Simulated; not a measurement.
# ZnSnN2 (wurtzite-type ZnSnN2, cations shuffled on the ordered cell's sites): levels of theory

Aim: for ZnSnN2 (wurtzite-type ZnSnN2, cations shuffled on the ordered cell's sites), compare levels of theory; the runs are relaxing cell and atoms and single point.

Method: DFT PBEsol, scalar-relativistic, plane waves, PAW, and further levels as typed in the inputs.

### Step 1. The starting structure

The structure is monoclinic, space group P2_1 (No. 4). Conventional cell: a = 6.737 Å, b = 5.481 Å, c = 11.709 Å, α = 90.00°, β = 90.00°, γ = 90.00°. Around Zn (site symmetry 1) lie 4 N at 2.05 to 2.07 Å. Zn (site symmetry 1) is surrounded by 4 N at 2.06 to 2.08 Å. Sn (site symmetry 1) is surrounded by 4 N at 2.05 to 2.07 Å. Sn (site symmetry 1) has 4 N at 2.06 to 2.08 Å as nearest neighbours. Only part of the 16 independent sites is listed.

Structure file:

```cif
data_structure
_symmetry_space_group_name_H-M 'P 1'
_symmetry_Int_Tables_number 1
_cell_length_a 11.7085
_cell_length_b 6.7375
_cell_length_c 5.4806
_cell_angle_alpha 90.000
_cell_angle_beta 90.000
_cell_angle_gamma 90.000
_cell_volume 432.34
loop_
_atom_site_label
_atom_site_type_symbol
_atom_site_fract_x
_atom_site_fract_y
_atom_site_fract_z
_atom_site_occupancy
Zn1 Zn 0.29153 0.87495 0.99881 1
Zn2 Zn 0.45847 0.37495 0.49881 1
Zn3 Zn 0.20580 0.62494 0.49927 1
Zn4 Zn 0.04420 0.12494 0.99927 1
Zn5 Zn 0.70847 0.12505 0.49881 1
Zn6 Zn 0.54153 0.62505 0.99881 1
Zn7 Zn 0.79420 0.37506 0.99927 1
Zn8 Zn 0.95580 0.87506 0.49927 1
Sn1 Sn 0.20847 0.12505 0.49881 1
Sn2 Sn 0.04153 0.62505 0.99881 1
Sn3 Sn 0.29420 0.37506 0.99927 1
Sn4 Sn 0.45580 0.87506 0.49927 1
Sn5 Sn 0.79153 0.87495 0.99881 1
Sn6 Sn 0.95847 0.37495 0.49881 1
Sn7 Sn 0.70580 0.62494 0.49927 1
Sn8 Sn 0.54420 0.12494 0.99927 1
N1 N 0.29120 0.37437 0.37835 1
N2 N 0.20880 0.62563 0.87835 1
N3 N 0.45880 0.87437 0.87835 1
N4 N 0.04120 0.12563 0.37835 1
N5 N 0.28986 0.87579 0.37356 1
N6 N 0.21014 0.12421 0.87356 1
N7 N 0.46014 0.37579 0.87356 1
N8 N 0.03986 0.62421 0.37356 1
N9 N 0.79120 0.37437 0.37835 1
N10 N 0.70880 0.62563 0.87835 1
N11 N 0.95880 0.87437 0.87835 1
N12 N 0.54120 0.12563 0.37835 1
N13 N 0.78986 0.87579 0.37356 1
N14 N 0.71014 0.12421 0.87356 1
N15 N 0.96014 0.37579 0.87356 1
N16 N 0.53986 0.62421 0.37356 1
```

### Step 2. Relaxing cell and atoms: ZnSnN2 (wurtzite-type ZnSnN2, cations shuffled on the ordered cell's sites), no spin

Contents of input.yaml:

```yaml
crystal:
  lattice:
    - [11.7085462, 0.0, 0.0]
    - [0.0, 6.7374542, 0.0]
    - [0.0, 0.0, 5.48058331]
  atoms:
    - { symbol: Zn, position: [0.29153131, 0.87494525, 0.99881237] }
    - { symbol: Zn, position: [0.45846869, 0.37494525, 0.49881237] }
    - { symbol: Zn, position: [0.20579979, 0.62493736, 0.4992746] }
    - { symbol: Zn, position: [0.04420021, 0.12493736, 0.9992746] }
    - { symbol: Zn, position: [0.70846869, 0.12505475, 0.49881237] }
    - { symbol: Zn, position: [0.54153131, 0.62505475, 0.99881237] }
    - { symbol: Zn, position: [0.79420021, 0.37506264, 0.9992746] }
    - { symbol: Zn, position: [0.95579979, 0.87506264, 0.4992746] }
    - { symbol: Sn, position: [0.20846869, 0.12505475, 0.49881237] }
    - { symbol: Sn, position: [0.04153131, 0.62505475, 0.99881237] }
    - { symbol: Sn, position: [0.29420021, 0.37506264, 0.9992746] }
    - { symbol: Sn, position: [0.45579979, 0.87506264, 0.4992746] }
    - { symbol: Sn, position: [0.79153131, 0.87494525, 0.99881237] }
    - { symbol: Sn, position: [0.95846869, 0.37494525, 0.49881237] }
    - { symbol: Sn, position: [0.70579979, 0.62493736, 0.4992746] }
    - { symbol: Sn, position: [0.54420021, 0.12493736, 0.9992746] }
    - { symbol: "N", position: [0.291197975, 0.37436694, 0.37835473] }
    - { symbol: "N", position: [0.208802025, 0.62563306, 0.87835473] }
    - { symbol: "N", position: [0.458802025, 0.87436694, 0.87835473] }
    - { symbol: "N", position: [0.041197975, 0.12563306, 0.37835473] }
    - { symbol: "N", position: [0.28985791, 0.87578583, 0.37355931] }
    - { symbol: "N", position: [0.21014209, 0.12421417, 0.87355931] }
    - { symbol: "N", position: [0.46014209, 0.37578583, 0.87355931] }
    - { symbol: "N", position: [0.03985791, 0.62421417, 0.37355931] }
    - { symbol: "N", position: [0.791197975, 0.37436694, 0.37835473] }
    - { symbol: "N", position: [0.708802025, 0.62563306, 0.87835473] }
    - { symbol: "N", position: [0.958802025, 0.87436694, 0.87835473] }
    - { symbol: "N", position: [0.541197975, 0.12563306, 0.37835473] }
    - { symbol: "N", position: [0.78985791, 0.87578583, 0.37355931] }
    - { symbol: "N", position: [0.71014209, 0.12421417, 0.87355931] }
    - { symbol: "N", position: [0.96014209, 0.37578583, 0.87355931] }
    - { symbol: "N", position: [0.53985791, 0.62421417, 0.37355931] }
scf:
  occupations: { method: gaussian, width: 0.05 }
output:
  forces: true
  stress: true
  eigenvalues: true
  write_density: true
  write_potential: true
  elf: true
  volumetric_format: npy
kpoints:
  mp_grid: { grid: [2, 3, 4] }
hamiltonian:
  xc: pbesol
relax:
  f_tol: 0.003
  max_steps: 80
  cell: { stress_tol: 0.03 }
```

On the command line:

```console
dft run input.yaml --threads 8 --pin off --max-ram 32768MiB --backend cpu --events-out ev --progress --plain --runs-dir out
```

Standard output:

```text
Warning: RAYON_NUM_THREADS=8 ignored (pool sized by the plan → 8); use --threads N
Engine: dft, x86_64-unknown-linux-gnu
Pseudopotentials: kind: paw
Pseudopotential: Zn, paw, valence charge 12, recommended cutoff 420 eV (normal), Zn.paw
Pseudopotential: Sn, paw, valence charge 14, recommended cutoff 420 eV (normal), Sn.paw
Pseudopotential: N, paw, valence charge 5, recommended cutoff 420 eV (normal), N.paw
Functional definition: PBEsol
  exchange = pbesol_x
  correlation = pbesol_c
Crystal: 32 atoms, lattice volume = 432.340 Å³
Basis set: ecut = 420 eV, 8467 PW (Γ), exchange–correlation on 160×96×80 points (8 copies of the dense FFT grid, shifted against one another)
Bands: 176, of which v1, the nominal top of the filled ones, is band 144 counted from 1 (143 counted from 0)
Symmetry: 2 space group operations
Space group: P21 (ITA 4), of the structure as read, at distance tolerance 7.6e-5 Å
k-points: 12 of 24 (time reversal used)
Non-local potential: Zn, projectors of the file, l = 0: 2, l = 1: 2, l = 2: 3, l = 3: 1
Non-local potential: Sn, projectors of the file, l = 0: 2, l = 1: 2, l = 2: 2, l = 3: 2
Non-local potential: N, projectors of the file, l = 0: 2, l = 1: 2, l = 2: 1
PAW form: soft (Blöchl's): semilocal exchange-correlation on the pseudo side does not see the compensation charge
PAW frozen core: Zn, regenerated for the run's functional, and the local potential with it (the file was generated under x = pbe(κ = 0.804, μ = 0.2195149727645171), c = pbe(β = 0.06672455060314922))
PAW frozen core: Sn, regenerated for the run's functional, and the local potential with it (the file was generated under x = pbe(κ = 0.804, μ = 0.2195149727645171), c = pbe(β = 0.06672455060314922))
PAW frozen core: N, regenerated for the run's functional, and the local potential with it (the file was generated under x = pbe(κ = 0.804, μ = 0.2195149727645171), c = pbe(β = 0.06672455060314922))
PAW one-centre angular grid: Zn, 590 points (default); XC on 64 Gauss nodes
PAW one-centre angular grid: Sn, 590 points (default); XC on 64 Gauss nodes
PAW one-centre angular grid: N, 110 points (default); XC on 64 Gauss nodes
Initial density: superposition of atomic densities (neutral atoms: chi_scale 0, normalization atom), corrected by the library's trained network
Initial wavefunctions: pseudopotential atomic-orbital guess
Functional: x = pbesol(κ = 0.804, μ = 0.12345679012345678), c = pbesol(β = 0.046)
SCF iter   1: F=—  HF=-79902.584092 eV  |F-HF|=—  |Δ(HF+E_count)|=         —  Δρ=1.27e-2  dr2=7.03e-1  ethr=1.77e-3  ⟨swp⟩=5.8  Hψ=8897  notcnv=0  defer=158
preconditioner: auto → LDOS  [insulator: Δε(μ)=0.054 eV  Ē_g=15.166 eV  σ=0.050 eV  W_gap=0.55  n_scr=128 (ndim 8)  ℏωp=30.3 eV  f_vac=0.011  D(μ)=1.50/eV (n_scr^D=2)  ε∞_Penn≈5.0  β→1.0]
SCF iter   2: F=—  HF=-79902.773409 eV  |F-HF|=—  |Δ(HF+E_count)|=   1.89e-1  Δρ=1.80e-2  dr2=1.29e0  ethr=2.44e-4  ⟨swp⟩=3.0  Hψ=3815  notcnv=0  defer=318
preconditioner: auto → Resta (q_TF=auto, 2.550 Å⁻¹)  ε∞=5.0  [insulator: Δε(μ)=0.285 eV  Ē_g=15.236 eV  σ=0.050 eV  W_gap=1.00  n_scr=128 (ndim 8)  ℏωp=30.3 eV  f_vac=0.008  D(μ)=0.00/eV (n_scr^D=0)  ε∞_Penn≈5.0  β→0.5]
SCF iter   3: F=—  HF=-79902.423537 eV  |F-HF|=—  |Δ(HF+E_count)|=   3.50e-1  Δρ=4.97e-3  dr2=9.92e-2  ethr=2.44e-4  ⟨swp⟩=2.0  Hψ=3046  notcnv=0  defer=318
SCF iter   4: F=—  HF=-79902.396368 eV  |F-HF|=—  |Δ(HF+E_count)|=   2.72e-2  Δρ=4.37e-4  dr2=8.42e-4  ethr=3.44e-5  ⟨swp⟩=2.0  Hψ=3060  notcnv=0  defer=318
SCF iter   5: F=—  HF=-79902.396342 eV  |F-HF|=—  |Δ(HF+E_count)|=   2.62e-5  Δρ=1.18e-4  dr2=5.07e-5  ethr=2.92e-7  ⟨swp⟩=2.0  Hψ=3026  notcnv=0  defer=318
SCF iter   6: F=—  HF=-79902.396251 eV  |F-HF|=—  |Δ(HF+E_count)|=   9.13e-5  Δρ=2.71e-5  dr2=4.54e-6  ethr=1.76e-8  ⟨swp⟩=2.5  Hψ=3690  notcnv=0  defer=318
SCF iter   7: F=—  HF=-79902.396252 eV  |F-HF|=—  |Δ(HF+E_count)|=   1.30e-6  Δρ=1.05e-5  dr2=3.73e-7  ethr=1.58e-9  ⟨swp⟩=2.0  Hψ=3518  notcnv=0  defer=318
SCF iter   8: F=—  HF=-79902.396252 eV  |F-HF|=—  |Δ(HF+E_count)|=   2.32e-7  Δρ=8.09e-6  dr2=1.52e-7  ethr=3.47e-11  ⟨swp⟩=16.7  Hψ=17882  notcnv=0
SCF iter   9: F=-79902.396252 eV  HF=-79902.396252 eV  |F-HF|=2.68e-9  |Δ(HF+E_count)|=   9.65e-8  Δρ=1.86e-6  dr2=9.89e-9  ethr=3.47e-11  ⟨swp⟩=9.6  Hψ=13367  notcnv=0
SCF 1 converged in 9 iterations: F = -79902.396252 eV  dr2 = 9.89e-9
relax step   1: F+E_penalty+E_count = -79902.39625238 eV  Δ(F+E_penalty+E_count) = +0.000e0 eV  max|allowed force component| = 5.218e-1 eV/Å  Δτ_max = 0.0000 Å  P = -0.862 GPa  Ω = 432.340 Å³  (9 SCF iters, dr2 threshold 1.00e-7 eV, accepted)
[... 13 lines left out ...]
relax step   2: F+E_penalty+E_count = -79902.57139207 eV  Δ(F+E_penalty+E_count) = -1.751e-1 eV  max|allowed force component| = 2.381e-1 eV/Å  Δτ_max = 0.0425 Å  P = -0.721 GPa  Ω = 430.264 Å³  energy of the carried Pulay correction = +6.459e-3 eV  (6 SCF iters, dr2 threshold 3.20e-6 eV, accepted)
[... 22 lines left out ...]
relax step   4: F+E_penalty+E_count = -79902.61314488 eV  Δ(F+E_penalty+E_count) = -8.330e-4 eV  max|allowed force component| = 2.347e-3 eV/Å  Δτ_max = 0.0028 Å  P = -0.006 GPa  Ω = 427.445 Å³  energy of the carried Pulay correction = +1.528e-2 eV  (6 SCF iters, dr2 threshold 4.38e-8 eV, accepted)
[... 24 lines left out ...]
relax step   6: F+E_penalty+E_count = -79902.59929933 eV  Δ(F+E_penalty+E_count) = -4.490e-4 eV  max|allowed force component| = 8.931e-4 eV/Å  Δτ_max = 0.0003 Å  P = +0.003 GPa  Ω = 427.311 Å³  energy of the carried Pulay correction = +4.247e-4 eV  (6 SCF iters, dr2 threshold 7.96e-9 eV, accepted)
[... 17 lines left out ...]
relax step   7: F+E_penalty+E_count = -79902.59881209 eV  Δ(F+E_penalty+E_count) = +4.872e-4 eV  max|allowed force component| = 9.331e-4 eV/Å  Δτ_max = 0.0000 Å  P = +0.003 GPa  Ω = 427.311 Å³  stress off target by 5.50e-3 GPa  SCF on the basis re-selected at this cell (its energy is not comparable with the rows above)  (9 SCF iters)
[... 1 line left out ...]
SCF converged after 9 iterations
Free energy (F): -79902.598812 eV
Harris-Foulkes:  -79902.598812 eV  (|F-HF|=0.00e0)
Internal energy: -79902.597965 eV  (E = F + TS)
E sigma→0 (E₀):  -79902.598389 eV
Entropy (-TS):   -0.000847 eV (-0.026 meV/atom)
Fermi energy:    9.923186 eV
--- Per-component energies (eV) ---
  E_band       = -4.014272
  E_kinetic    = 4624.751172
  E_local      = -22503.678852  (includes V_loc(G=0)·N_el)
  E_nonlocal   = 5438.263010
  E_hartree    = 10616.196540
  E_xc         = -5054.722532
  E_vxc        = -2394.217632  (∫ρ·V_xc dr)
  E_paw        = -48863.855402  (= ΣΔE_a)
  E_vpaw       = -6401.523825  (= ΣTr[D̂ρ^β])
  E_aug_tail   = -0.001222  (compensation charges beyond the density's cutoff)
  E_ewald      = -24168.657819
  E_core_change = 9.107139  (= ΣΔE_core)
  E_smearing   = -0.000847  (= −TS)
  E_closure    = -0.000000  (closes the sum)
  Σ components = -79902.598812   (vs F -79902.598812, Δ=0.00e0)
--- Forces (eV/Å), atoms counted from 1 ---
  atom   1  Zn     0.00024330     0.00041600    -0.00015072
  atom   2  Zn    -0.00022197    -0.00042547    -0.00014210
  atom   3  Zn    -0.00021821    -0.00042603    -0.00011311
  atom   4  Zn     0.00024306     0.00042367    -0.00012164
  atom   5  Zn    -0.00024330    -0.00041600    -0.00015072
  atom   6  Zn     0.00022197     0.00042547    -0.00014210
  atom   7  Zn     0.00021821     0.00042603    -0.00011311
  atom   8  Zn    -0.00024306    -0.00042367    -0.00012164
  atom   9  Sn     0.00047429     0.00083901     0.00060243
  atom  10  Sn    -0.00053663    -0.00087555     0.00056787
  atom  11  Sn    -0.00052155    -0.00093311     0.00057502
  atom  12  Sn     0.00044961     0.00090158     0.00060379
  atom  13  Sn    -0.00047429    -0.00083901     0.00060243
  atom  14  Sn     0.00053663     0.00087555     0.00056787
  atom  15  Sn     0.00052155     0.00093311     0.00057502
  atom  16  Sn    -0.00044961    -0.00090158     0.00060379
  atom  17  N      0.00020163     0.00054113     0.00023304
  atom  18  N      0.00023915     0.00072055    -0.00065419
  atom  19  N     -0.00020163    -0.00054923     0.00018265
  atom  20  N     -0.00024591    -0.00069120    -0.00064905
  atom  21  N     -0.00029661    -0.00066309    -0.00064936
  atom  22  N     -0.00021029    -0.00060443     0.00015674
  atom  23  N      0.00029675     0.00068458    -0.00064279
  atom  24  N      0.00020739     0.00059846     0.00020166
  atom  25  N     -0.00023915    -0.00072055    -0.00065419
  atom  26  N     -0.00020163    -0.00054113     0.00023304
  atom  27  N      0.00024591     0.00069120    -0.00064905
  atom  28  N      0.00020163     0.00054923     0.00018265
  atom  29  N      0.00021029     0.00060443     0.00015674
  atom  30  N      0.00029661     0.00066309    -0.00064936
  atom  31  N     -0.00020739    -0.00059846     0.00020166
  atom  32  N     -0.00029675    -0.00068458    -0.00064279
  max |Σ_I F_I| component: 4.80e-7 eV/Å
--- Stress (GPa, compression-positive) ---
        0.003571       0.001835       0.000000
        0.001835       0.003749       0.000000
        0.000000       0.000000       0.001736
  P = ⅓ Tr σ = 0.0030 GPa (0.030 kbar)
--- Band table (eV; the first three rows and the last of 12) ---
[... 4 lines left out ...]
--- Relaxed structure (5 steps of the walk, 5 accepted, 2 SCFs on fresh bases) ---
  F+E_penalty+E_count = -79902.59881209 eV   max|allowed force component| = 9.331e-4 eV/Å   (the final SCF, on the basis selected at the relaxed cell)
  cell:  # Å, volume = 427.3108 Å³
    - [11.649996459292671, -0.025044893263733544, -3.874938933190946e-18]
    - [-0.014411594610122756, 6.712585016676431, -5.181673215602295e-33]
    - [-1.8137969720370155e-18, -4.215032993219304e-33, 5.464246079265217]
  atoms:
    - { symbol: Zn, position: [0.2920830991784781, 0.8762737529985112, 0.9986019543555914] }
    - { symbol: Zn, position: [0.457916478416022, 0.3737284728482067, 0.4986014638360241] }
    - { symbol: Zn, position: [0.20791645581324592, 0.6237301177509007, 0.49860099093789734] }
    - { symbol: Zn, position: [0.04208309685913965, 0.12627201875998692, 0.9986012698724849] }
    - { symbol: Zn, position: [0.7079169008215221, 0.1237262470014886, 0.4986019543555914] }
    - { symbol: Zn, position: [0.542083521583978, 0.6262715271517931, 0.998601463836024] }
    - { symbol: Zn, position: [0.7920835441867539, 0.37626988224909885, 0.9986009909378973] }
    - { symbol: Zn, position: [0.9579169031408604, 0.8737279812400128, 0.49860126987248493] }
    - { symbol: Sn, position: [0.20680967341263212, 0.12049245269534772, 0.499901149545896] }
    - { symbol: Sn, position: [0.04319108806469407, 0.6295098476953715, 0.9999013834948982] }
    - { symbol: Sn, position: [0.2931909597745069, 0.37951189176353894, 0.9999012273798441] }
    - { symbol: Sn, position: [0.45680983110163176, 0.8704903023251791, 0.4999011755550824] }
    - { symbol: Sn, position: [0.7931903265873677, 0.8795075473046522, 0.999901149545896] }
    - { symbol: Sn, position: [0.9568089119353059, 0.3704901523046281, 0.49990138349489804] }
    - { symbol: Sn, position: [0.7068090402254933, 0.6204881082364607, 0.4999012273798442] }
    - { symbol: Sn, position: [0.5431901688983681, 0.12950969767482065, 0.9999011755550824] }
    - { symbol: N, position: [0.2917907958462437, 0.3754116282461188, 0.37986281746465056] }
    - { symbol: N, position: [0.21020839154793697, 0.6304481490115563, 0.8716347700110605] }
    - { symbol: N, position: [0.45820921020066896, 0.8745901251079674, 0.8798635551044723] }
    - { symbol: N, position: [0.03979193563620552, 0.11955352283905067, 0.37163528304731686] }
    - { symbol: N, position: [0.28979228062867896, 0.8695548525234212, 0.37163539949824503] }
    - { symbol: N, position: [0.20820936343225585, 0.12459299082184887, 0.8798637962369809] }
    - { symbol: N, position: [0.46020802229219676, 0.3804468674142856, 0.8716345456737159] }
    - { symbol: N, position: [0.04179064800801534, 0.6254087036595722, 0.37986325798583903] }
    - { symbol: N, position: [0.7897916084520631, 0.3695518509884435, 0.37163477001106054] }
    - { symbol: N, position: [0.7082092041537565, 0.624588371753881, 0.8798628174646501] }
    - { symbol: N, position: [0.9602080643637947, 0.8804464771609493, 0.8716352830473165] }
    - { symbol: N, position: [0.541790789799331, 0.12540987489203237, 0.37986355510447256] }
    - { symbol: N, position: [0.7917906365677442, 0.875407009178151, 0.37986379623698074] }
    - { symbol: N, position: [0.710207719371321, 0.13044514747657857, 0.871635399498245] }
    - { symbol: N, position: [0.9582093519919846, 0.3745912963404277, 0.8798632579858391] }
    - { symbol: N, position: [0.5397919777078032, 0.6195531325857142, 0.37163454567371595] }
```

Run time: 99 s. Hardware: 8 threads of Intel Xeon 6975P-C (Granite Rapids), shared host; peak memory 3.2 GiB.

The steps of the relaxation:

```csv
step,E - E(step 1) (eV/cell),largest force component (eV/Å),pressure (GPa),volume (Å³)
1,0.0000,0.5218,-0.86,432.34
2,-0.1751,0.2381,-0.72,430.26
3,-0.2161,0.0159,-0.07,427.60
4,-0.2169,0.0023,-0.01,427.45
5,-0.2026,0.0023,-0.04,427.45
6,-0.2030,0.0009,0.00,427.31
7,-0.2026,0.0009,0.00,427.31
```

Step 1 is the start. Steps 5, 7 each repeat the geometry before them on a plane-wave basis chosen anew, so the energy can jump there without any move.

|  | before | after | change |
| --- | --- | --- | --- |
| a (Å) | 11.709 | 11.650 | -0.5 % |
| b (Å) | 6.737 | 6.713 | -0.4 % |
| c (Å) | 5.481 | 5.464 | -0.3 % |
| γ (°) | 90.00 | 90.25 | +0.3 % |
| volume (Å³/atom) | 13.51 | 13.35 | -1.2 % |
| shortest distance (Å) | 2.048 | 2.025 | -1.1 % |
| space group (0.01 Å) | P2_1 | Pmc2_1 | changed |

Forces and stress were held to the start's 2 operations: a distortion of lower symmetry was not tested.

Density in a lattice plane of the grid's cell (edges 11.65 and 5.46 Å, at 0.120 of the third edge), which holds Zn and Sn and N.

Ten even steps from '0' (0.03 e/Å³) to '9' (41.44 e/Å³):
```
000000000000010000000000
000000000000000000000000
000000000000000000000000
000001000000000000000000
000013100000000019100000
000001000000000000000000
000000000000000000000000
000000000000000000000000
000000000000010000000000
191000000000131000000000
```
Columns run along the first of these edges and rows up along the second, over one cell in 24 and 10 even steps from the bottom left corner. Atoms in the plane (fractional): Zn at (0.04, 1.00), Zn at (0.71, 0.50), Sn at (0.21, 0.50), Sn at (0.54, 1.00), N at (0.04, 0.37), N at (0.21, 0.88), N at (0.54, 0.38), N at (0.71, 0.87).

ELF in the same plane.

Ten even steps from ' ' (0.00) to '@' (0.80):
```
..  ..++@@..@@##..  ..::::..::++@@::%%##..    ..
..::..**@@%%@@**..    ..::--::**@@%%@@**..    ..
      ::++++++--              ::++**++::        
::--::::::..::--..    ..::--::....  ..::      ..
@@@@%%--      --..  ..++@@@@@@::      ::..  ..++
@@::@@++::..::::..  ..##%%..@@++..  ....    ..##
@@%%@@**::::::..    ..**@@##@@**..::....    ..**
++**++::              --++++++::              ::
..  ....::--::..    ..::::..::::::--::..      ::
      ::@@@@@@++..  ..--      --%%@@@@++..  ..::
```
Columns run along the first of these edges and rows up along the second, over one cell in 24 and 10 even steps from the bottom left corner. Atoms in the plane (fractional): Zn at (0.04, 1.00), Zn at (0.71, 0.50), Sn at (0.21, 0.50), Sn at (0.54, 1.00), N at (0.04, 0.37), N at (0.21, 0.88), N at (0.54, 0.38), N at (0.71, 0.87).

Both are smooth fields of the valence electrons: close to the nuclei they are not physical.

The highest ELF values outside the cores: 0.87 on the N–Zn line, 0.7 Å from N; 0.86 in the shell around N, 0.6 Å from N.

(Part 1 of 2 ends here.)
